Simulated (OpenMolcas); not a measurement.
# Lu²⁺ among point charges: CASSCF and CASPT2 levels and susceptibility

How does a field of 6 point charges split the states of Lu²⁺, and what χT follows?

Method: state-averaged CASSCF and CASPT2, spin-orbit coupling by RASSI with atomic mean-field integrals. Code: OpenMolcas 26.06.

## Step 1: The system

```
Species                           : Lu²⁺ (lutetium, Z = 71, 69 electrons)
Basis                             : ANO-RCC-VDZP [7s6p4d2f1g], 68 functions
Scalar Hamiltonian                : DKH2, point nucleus
Inactive shells                   : 1s 2s 2p 3s 3p 3d 4s 4p 4d 4f 5s 5p
Active space                      : 1 electron in 5 orbitals (5d)
Some configurations of this space : 5d
Orbitals                          : optimised for each spin and parity, averaged over all roots
```

The outer shells:

5d
```
5d [↑ ][  ][  ][  ][  ]
```

The ion sits among 6 point charges of -1 e arranged as an octahedron (Oh), 2.16 Å from the ion.

Each step is its own input file, run in one work folder so that later steps find the files of earlier ones. Labels, J, g values, rates, χT and fits are worked out afterwards by a script from the matrices that RASSI stores. The input lists half of the charges; inversion (Group=XYZ) makes the rest.

## Step 2: Basis and integrals

Contents of a.inp:

```
&GATEWAY
Coord
1

Lu 0.0 0.0 0.0
Basis=ANO-RCC-VDZP
Group=XYZ
NoMove
AngMom=0.0 0.0 0.0
AMFI
XField
3 Angstrom 0
2.160000 0.000000 0.000000 -1.000000
0.000000 2.160000 0.000000 -1.000000
0.000000 0.000000 2.160000 -1.000000
&SEWARD
```

Launch:

```bash
$ OMP_NUM_THREADS=1 MOLCAS_MEM=1689 MOLCAS_PROJECT=a pymolcas a.inp > a.log
```

The program printed:

```text
Basis set label: LU.ANO-RCC...7S6P4D2F1G.

      Electronic valence basis set:
      ------------------
      Associated Effective Charge  71.000000 au
      Associated Actual Charge     71.000000 au
      Nuclear Model: Point charge

      Shell  nPrim  nBasis  Cartesian Spherical Contaminant
         s      25       7        X
         p      22       6        X
         d      15       4                 X
         f      11       2                 X
         g       4       1                 X
                  Relativistic Douglas-Kroll-Hess integrals:
                    - DKH order of Hamiltonian: 2
                    - DKH order of Properties : 0
                  Atomic mean-field integrals
```

## Step 3: Reference wave functions, doublets of even parity, 5 roots

Contents of a.inp:

```
&RASSCF
FileOrb=start.orb
Symmetry=1
Spin=2
nActEl=1 0 0
Inactive=15 19
Ras2=5 0
CIRoot=5 5 1
SDav=5
CIMx=300
Iter=120 100
PrWF=0.3
OrbListing=Nothing
MaxOrb=0
>>> COPY $Project.JobIph JOB001
```

start.orb holds the contracted functions of the basis, ordered by shell, or the orbitals of the step before.

The program printed, shortened:

```text
[...]
      Number of active orbitals                  5
[...]
      Spin quantum number                      0.5
[...]
      Active orbitals                            5   0
[...]
      Number of CSFs                             5
      Number of root(s) required                 5
[...]
      Convergence after 11 iterations
[...]
      Natural orbitals and occupation numbers for root  1
      sym 1:   1.000000  -0.000000   0.000000   0.000000   0.000000
      Natural orbitals and occupation numbers for root  2
      sym 1:   0.000000   1.000000   0.000000  -0.000000   0.000000
      Natural orbitals and occupation numbers for root  3
      sym 1:  -0.000000  -0.000000   0.000000   1.000000   0.000000
::    RASSCF root number  1 Total energy: -14551.92210618
::    RASSCF root number  2 Total energy: -14551.92210618
::    RASSCF root number  3 Total energy: -14551.92210618
::    RASSCF root number  4 Total energy: -14551.82588555
::    RASSCF root number  5 Total energy: -14551.82588555
```

## Step 4: State interaction with spin-orbit coupling

Contents of a.inp:

```
&RASSI
NrOfJobIphs=1 5
1 2 3 4 5
IphNames
JOB001
EJob
SpinOrbit
DIPRint=1.0
SOCoupling=1000.0
Subsets=2
Property=9
'ANGMOM' 1 'ANGMOM' 2 'ANGMOM' 3 'MLTPL  1' 1 'MLTPL  1' 2 'MLTPL  1' 3
'AMFI' 1 'AMFI' 2 'AMFI' 3
SOProperty=3
'ANGMOM' 1 'ANGMOM' 2 'ANGMOM' 3
```

Launch:

```bash
$ OMP_NUM_THREADS=1 MOLCAS_MEM=1689 MOLCAS_PROJECT=a pymolcas a.inp > a.log
```

The program printed, shortened:

```text
SPIN-FREE ENERGIES:
  (Shifted by EMIN (a.u.) =     -14551.9221061811)
 SF State       Relative EMIN(au)   Rel lowest level(eV)    D:o, cm**(-1)      L_eff
     1             0.0000000000        0.0000000000              0.0000         2.0
     2             0.0000000000        0.0000000000              0.0000         2.0
     3             0.0000000000        0.0000000000              0.0000         2.0
     4             0.0962206289        2.6182966980          21117.9871         2.0
     5             0.0962206289        2.6182966980          21117.9871         2.0
     Dipole printing threshold changed to   1.00000000E+00
Eigenvalues of complex Hamiltonian:
   -----------------------------------
  (Shifted by EMIN (a.u.) =     -14551.9221061811)
 SO State       Relative EMIN(au)   Rel lowest level(eV)    D:o, cm**(-1)     J-value
     1            -0.0021528568        0.0000000000              0.0000         1.6
     2            -0.0021528568        0.0000000000              0.0000         1.5
     3            -0.0021528568        0.0000000000              0.0000         1.5
     4            -0.0021528568        0.0000000000              0.0000         1.3
     5             0.0037036507        0.1593636874           1285.3548         2.0
     6             0.0037036507        0.1593636874           1285.3548         2.0
     7             0.0965216603        2.6850703983          21656.5533         1.2
     8             0.0965216603        2.6850703983          21656.5533         1.2
     9             0.0965216603        2.6850703983          21656.5533         2.1
    10             0.0965216603        2.6850703983          21656.5533         2.1
Weights of the five most important spin-orbit-free states for each spin-orbit state.
[...]
```

Time for these steps: 1.7 s (1 thread of Arm Neoverse V2, shared host).

States without spin-orbit coupling:

| state | degeneracy | E (cm-1) | free-ion L (%) |
| --- | --- | --- | --- |
| 2T2 | 3 | 0 | D (100) |
| 2E | 2 | 21118 | D (100) |

With spin-orbit coupling:

```json
{"E (cm-1)": "0.0", "Degeneracy": "4", "Label": "Γ8", "2S+1": "2", "g": ""}
{"E (cm-1)": "1285", "Degeneracy": "2", "Label": "Γ7", "2S+1": "2", "g": "2.00 2.00 2.00"}
{"E (cm-1)": "21657", "Degeneracy": "4", "Label": "Γ8", "2S+1": "2", "g": ""}
```

Principal g values are given for doublets only; a zero marks a field direction without first-order Zeeman splitting.

Powder χT (cm³ K/mol): 0.01 at 2 K, 0.01 at 5 K, 0.01 at 10 K, 0.01 at 20 K, 0.03 at 50 K, 0.05 at 100 K, 0.07 at 150 K, 0.09 at 200 K, 0.11 at 250 K, 0.13 at 300 K.

A ligand-field fit to the states below 45000 cm-1 gives 10Dq = 21118 cm-1, the gap between the two states.

## Step 5: CASPT2: IPEA 0.25, imaginary shift 0.1 (closed shells correlated: 4f 5s 5p)

Contents of a.inp:

```
>>> COPY JOB001 $Project.JobIph
&CASPT2
Multistate=5 1 2 3 4 5
NoMult
Frozen=14 9
IPEA=0.25
Imaginary=0.1
MaxIter=60
WThr=0.0 0.3 0.05
PrWF=0.5
NoMix
```

The program printed:

```text
Orbital specifications:
      -----------------------

      Symmetry species                           1   2
                                                ag  au
      Frozen orbitals                           14   9
      Inactive orbitals                          1  10
      Active orbitals                            5   0
      Secondary orbitals                        16  13
      Deleted orbitals                           0   0
      Number of basis functions                 36  32
Type of calculation                        SS-CASPT2
      Fock operator                              state-specific
      IPEA shift                                 0.25
      Real shift                                 0.00
      Imaginary shift                            0.10
      The input orbitals will be transformed to quasi-canonical
Reference energy:      -14551.9221061811
      E2 (Non-variational):      -0.9975161612
      Shift correction:          -0.0001865826
      E2 (Variational):          -0.9977027438
      Total energy:          -14552.9198089248
      Residual norm:              0.0000002153
      Reference weight:           0.89716
      Contributions to the CASPT2 correlation energy
      Active & Virtual Only:         -0.0000000000
      One Inactive Excited:          -0.0231600481
      Two Inactive Excited:          -0.9743561131
Reference energy:      -14551.9221061810
      E2 (Non-variational):      -0.9975154201
      Shift correction:          -0.0001865784
      E2 (Variational):          -0.9977019986
      Total energy:          -14552.9198081796
      Residual norm:              0.0000002153
      Reference weight:           0.89716
      Contributions to the CASPT2 correlation energy
      Active & Virtual Only:         -0.0000000000
      One Inactive Excited:          -0.0231592990
      Two Inactive Excited:          -0.9743561211
::    CASPT2 Root  1     Total energy: -14552.91980892
::    CASPT2 Root  2     Total energy: -14552.91980818
::    CASPT2 Root  3     Total energy: -14552.91981013
::    CASPT2 Root  4     Total energy: -14552.82579673
::    CASPT2 Root  5     Total energy: -14552.82578792
```

Time for this run: 0.77 s (1 thread of Arm Neoverse V2, shared host).

SS-CASPT2: lowest energy less the reference's lowest, -0.9977 hartree; reference weights 0.897.

Spin-free states, with their symmetry labels:

| state | degeneracy | E (cm-1) | free-ion L (%) |
| --- | --- | --- | --- |
| 2T2 | 3 | 0 | D (100) |
| 2E | 2 | 20634 | D (100) |

With spin-orbit coupling:

```csv
E (cm-1),Degeneracy,Label,2S+1,g
0,4,Γ8,2,
1290,2,Γ7,2,2.00 2.00 2.00
21180,4,Γ8,2,
```

Powder χT (cm³ K/mol): 0.01 at 2 K, 0.01 at 5 K, 0.01 at 10 K, 0.01 at 20 K, 0.03 at 50 K, 0.05 at 100 K, 0.07 at 150 K, 0.09 at 200 K, 0.11 at 250 K, 0.13 at 300 K.

A ligand-field fit to the states below 45000 cm-1 gives 10Dq = 20634 cm-1, the gap between the two states.

## Step 6: The methods side by side

A. CASSCF
B. SS-CASPT2, IPEA 0.25, imaginary shift 0.1 (closed shells correlated: 4f 5s 5p)

| method | ground state | first state of that spin (cm-1) | first gap with spin-orbit (cm-1) | χT at 300 K |
| --- | --- | --- | --- | --- |
| A | 2T2 | 2E 21120 | 1285.4 | 0.13 |
| B | 2T2 | 2E 20630 | 1286.9 | 0.13 |

## Step 7: Summary of results

```
                                            quantity                                                                           value
                                              method  SS-CASPT2, IPEA 0.25, imaginary shift 0.1 (closed shells correlated: 4f 5s 5p)
                              spin-free ground state                                                 2T2, 3-fold in its orbital part
first state of the same spin within the active space                                                                2E at 20600 cm⁻¹
                                        lowest level                                                                       4-fold Γ8
                                          next level                                                                     1286.9 cm⁻¹
                                         χT at 300 K                                                                  0.13 cm³ K/mol
                           effective moment at 300 K                                                                         1.00 μB
```

Cost by method:

| method | time of its own steps | time with the reference |
| --- | --- | --- |
| A. CASSCF | 1.7 s | 1.7 s |
| B. SS-CASPT2, IPEA 0.25, imaginary shift 0.1, +4f 5s 5p | 0.77 s | 2.5 s |

Times are of one thread on a shared host.

**Reading.** The spin-free ground state (2T2) comes to 100 % from free-ion D terms and keeps the highest spin of the shell. χT at 300 K is 0.13, against 0.38 cm³ K/mol for the spin alone, so orbital moment lowers it. A ligand-field fit to the states below 45000 cm-1 gives 10Dq = 20634 cm-1, the gap between the two states. The free ion's ground configuration, as NIST lists it, lies outside this active space, so the lowest level here need not be the ground level. The field of point charges can differ much from that of real complexes. Point charges carry no covalency, so the field is a model and not that of real ligands.
